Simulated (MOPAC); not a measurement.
**PM6-D3 run of Si2H2Cl2F2 (SMILES F[SiH](F)[SiH](Cl)Cl)**

Aim: the vertical ionisation energy of Si2H2Cl2F2 at PM6-D3, from 2 runs. 

The results are computed with MOPAC 23.2.5.

2 further runs of the same task are left out: 2 set aside as unsound or not needed.

## Step 1: The structure to begin with

Si2H2Cl2F2: 8 atoms, total charge 0, spin state singlet. SMILES: `F[SiH](F)[SiH](Cl)Cl`. Geometry: optimised at PM6-D3. This is one conformer, not always the lowest.

Bond lengths: F1–Si2 1.581 Å, Si2–F3 1.581 Å, Si2–Si4 2.097 Å, Si4–Cl5 2.078 Å, Si4–Cl6 2.078 Å, Si2–H7 1.458 Å, Si4–H8 1.472 Å. Some angles: F1–Si2–F3 110.0°, F1–Si2–Si4 107.8°, F3–Si2–Si4 107.7°, Si2–Si4–Cl5 107.0°, Si2–Si4–Cl6 107.1°, Cl5–Si4–Cl6 112.3°, F1–Si2–H7 108.6°, F3–Si2–H7 108.6°, Si4–Si2–H7 114.2°, Si2–Si4–H8 116.6°.

## Step 2: Vibrational wavenumbers at PM6-D3

cl2f2h2si2.mop reads:

```
PM6-D3 FORCE THERMO(298,398,100) AUX(PRECISION=6) T=10M THREADS=1


F      0.717937 +1    -1.657641 +1     1.232922 +1
Si     0.954848 +1    -0.462957 +1     0.224542 +1
F      1.605559 +1    -1.003343 +1    -1.111513 +1
Si    -0.917920 +1     0.347256 +1    -0.260528 +1
Cl    -0.578229 +1     1.899602 +1    -1.599679 +1
Cl    -1.776319 +1     1.009758 +1     1.512046 +1
H      1.875491 +1     0.486967 +1     0.838373 +1
H     -1.885163 +1    -0.563814 +1    -0.893279 +1
```

Command:

```sh
mopac cl2f2h2si2.mop
```

cl2f2h2si2.out:

```text
MOPAC v23.2.5
PM6-D3 CALCULATION RESULTS
[...]
           Empirical Formula: H2 F2 Si2 Cl2  =     8 atoms
      MOLECULAR POINT GROUP   :   Cs
[...]
 DIPOLE           X         Y         Z       TOTAL
 POINT-CHG.     0.142    -0.184     0.057     0.239
 HYBRID        -0.163     0.224     0.021     0.278
 SUM           -0.022     0.040     0.079     0.091
          GRADIENT NORM =   0.04229
[...]
          ZERO POINT ENERGY      15.259 KCAL/MOL
[...]
 FREQUENCY            23.00         Si2 -- H 7         +28.5% (605.7%)      0.0%
[...]
 FREQUENCY            56.14         Si2 -- Si4         +24.6% (216.1%)      0.0%
[...]
 FREQUENCY           741.17         Si2 -- H 7         +36.7% ( 68.3%)      0.1%
[...]
 FREQUENCY           821.21         Si2 -- H 7         +32.9% ( 73.7%)      0.0%
[...]
 FREQUENCY          2124.58         Si4 -- H 8         +97.6% ( 99.1%)    100.0%
[...]
 FREQUENCY          2151.69         Si2 -- H 7         +97.6% ( 99.0%)    100.0%
[...]
   TEMP. (K)   PARTITION FUNCTION   H.O.F.    ENTHALPY  HEAT CAPACITY ENTROPY
                                   KCAL/MOL   CAL/MOLE    CAL/K/MOL  CAL/K/MOL
 298.00  VIB.     0.2058D+04                  3987.9769    22.5344    28.5441
         ROT.     0.6913D+06                   888.2803     2.9808    29.7014
         INT.     0.1423D+10                  4876.2572    25.5152    58.2455
         TRA.     0.2088D+28                  1480.4672     4.9680    41.2460
         TOT.                     -261.955    6356.7244    30.4832    99.4915
 298.00  VIB.     0.2058D+04                  3987.9769    22.5344    28.5441
         ROT.     0.6913D+06                   888.2803     2.9808    29.7014
[...]
           FORCE CONSTANT IN CARTESIAN COORDINATES (Millidynes/A)
    ATOM   CHEMICAL       X               Y               Z
   NUMBER   SYMBOL  FORCE CONSTANT  FORCE CONSTANT  FORCE CONSTANT
      1       F        3.371700        0.230123        0.236633
      2      Si        5.172248        4.750119        3.872693
      3       F        0.598010        3.003369        0.237077
      4      Si        3.062996        2.984681        3.634165
      5      Cl        2.032295        0.108819        0.115346
      6      Cl        0.370163        1.771304        0.114993
      7       H        0.507722        0.763416        1.889174
      8       H        0.455674        0.684429        1.931089
[...]
 * JOB ENDED NORMALLY *
[...]
```

Run time: 0.54 s. Hardware: 1 thread of Arm Neoverse N1, shared host.

## Step 3: The doublet cation: the energy at PM6-D3

input.mop reads:

```
PM6-D3 CHARGE=1 UHF DOUBLET DISP 1SCF AUX(PRECISION=6) T=10M THREADS=1
Cl2F2H2Si2

F 0.717937 1 -1.657641 1 1.232922 1
Si 0.954848 1 -0.462957 1 0.224542 1
F 1.605559 1 -1.003343 1 -1.111513 1
Si -0.917920 1 0.347256 1 -0.260528 1
Cl -0.578229 1 1.899602 1 -1.599679 1
Cl -1.776319 1 1.009758 1 1.512046 1
H 1.875491 1 0.486967 1 0.838373 1
H -1.885163 1 -0.563814 1 -0.893279 1
```

Command:

```sh
mopac input.mop
```

input.out:

```text
MOPAC v23.2.5
PM6-D3 CALCULATION RESULTS
[...]
           Empirical Formula: H2 F2 Si2 Cl2  =     8 atoms
      MOLECULAR POINT GROUP   :   Cs
[...]
     SCF FIELD WAS ACHIEVED
[...]
                              SUM =        -50.33896 KCAL/MOL = FINAL HEAT OF FORMATION
          TOTAL ENERGY            =      -1621.62235 EV
          ELECTRONIC ENERGY       =      -4172.44633 EV
          CORE-CORE REPULSION     =       2550.82398 EV
          COSMO AREA              =        153.25 SQUARE ANGSTROMS
          COSMO VOLUME            =        154.02 CUBIC ANGSTROMS
          IONIZATION POTENTIAL    =         14.594242 EV
          ALPHA SOMO LUMO (EV)    =        -14.594 -6.513
          BETA  SOMO LUMO (EV)    =        -15.951 -9.038
          NO. OF ALPHA ELECTRONS  =         19
          NO. OF BETA  ELECTRONS  =         18
          MOLECULAR WEIGHT        =        167.0896         POINT GROUP:  Cs
[...]
                             CARTESIAN COORDINATES
   1    F        0.717937000    -1.657641000     1.232922000
   2   Si        0.954848000    -0.462957000     0.224542000
   3    F        1.605559000    -1.003343000    -1.111513000
   4   Si       -0.917920000     0.347256000    -0.260528000
   5   Cl       -0.578229000     1.899602000    -1.599679000
   6   Cl       -1.776319000     1.009758000     1.512046000
   7    H        1.875491000     0.486967000     0.838373000
   8    H       -1.885163000    -0.563814000    -0.893279000
           Empirical Formula: H2 F2 Si2 Cl2  =     8 atoms
      MOLECULAR POINT GROUP   :   Cs
[...]
              NET ATOMIC CHARGES AND DIPOLE CONTRIBUTIONS
  ATOM NO.   TYPE          CHARGE      No. of ELECS.   s-Pop       p-Pop       d-Pop
    1          F          -0.290284        7.2903     1.93095     5.35933
    2         Si           0.971121        3.0289     1.04813     0.92671     1.05404
    3          F          -0.290366        7.2904     1.93096     5.35940
    4         Si           0.775782        3.2242     1.14990     1.37768     0.69663
    5         Cl          -0.125783        7.1258     1.99561     5.12758     0.00260
    6         Cl          -0.125557        7.1256     1.99560     5.12736     0.00260
    7          H           0.056074        0.9439     0.94393
    8          H           0.029012        0.9710     0.97099
 DIPOLE           X         Y         Z       TOTAL
 POINT-CHG.     0.557    -0.275     0.117     0.633
 HYBRID        -0.085    -0.289    -0.108     0.320
 SUM            0.472    -0.564     0.009     0.735
[...]
                    (S**2)  =    0.761582
[...]
 * JOB ENDED NORMALLY *
[...]
```

Wall time 0.06 s (1 thread of Arm Neoverse N1, shared host).

## Step 4: Results

At PM6-D3:

| quantity | value |
| --- | --- |
| run 2, PM6-D3: heat of formation | -262.0 kcal/mol |
| run 2, PM6-D3: lowest harmonic wavenumber | 23 cm⁻¹ |
| run 2, PM6-D3: highest harmonic wavenumber | 2152 cm⁻¹ |
| run 2, PM6-D3: zero-point energy | 63.8 kJ/mol |
| doublet cation: total energy | -59.59352 Eh |
| doublet cation: HOMO energy (over α and β) | -14.59 eV |
| doublet cation: LUMO energy (over α and β) | -9.04 eV |
| doublet cation: dispersion energy | -11.03 kJ/mol |
| doublet cation: heat of formation | -50.3 kcal/mol |
| doublet cation: ⟨S²⟩ | 0.762 |
| vertical ionisation energy (to the doublet cation) | 9.177 eV |

**Reading.** Removing an electron at fixed nuclei costs 9.18 eV (885 kJ/mol). All 18 modes (run 2, PM6-D3) are real, though the softest (23 cm⁻¹) is within numerical noise.
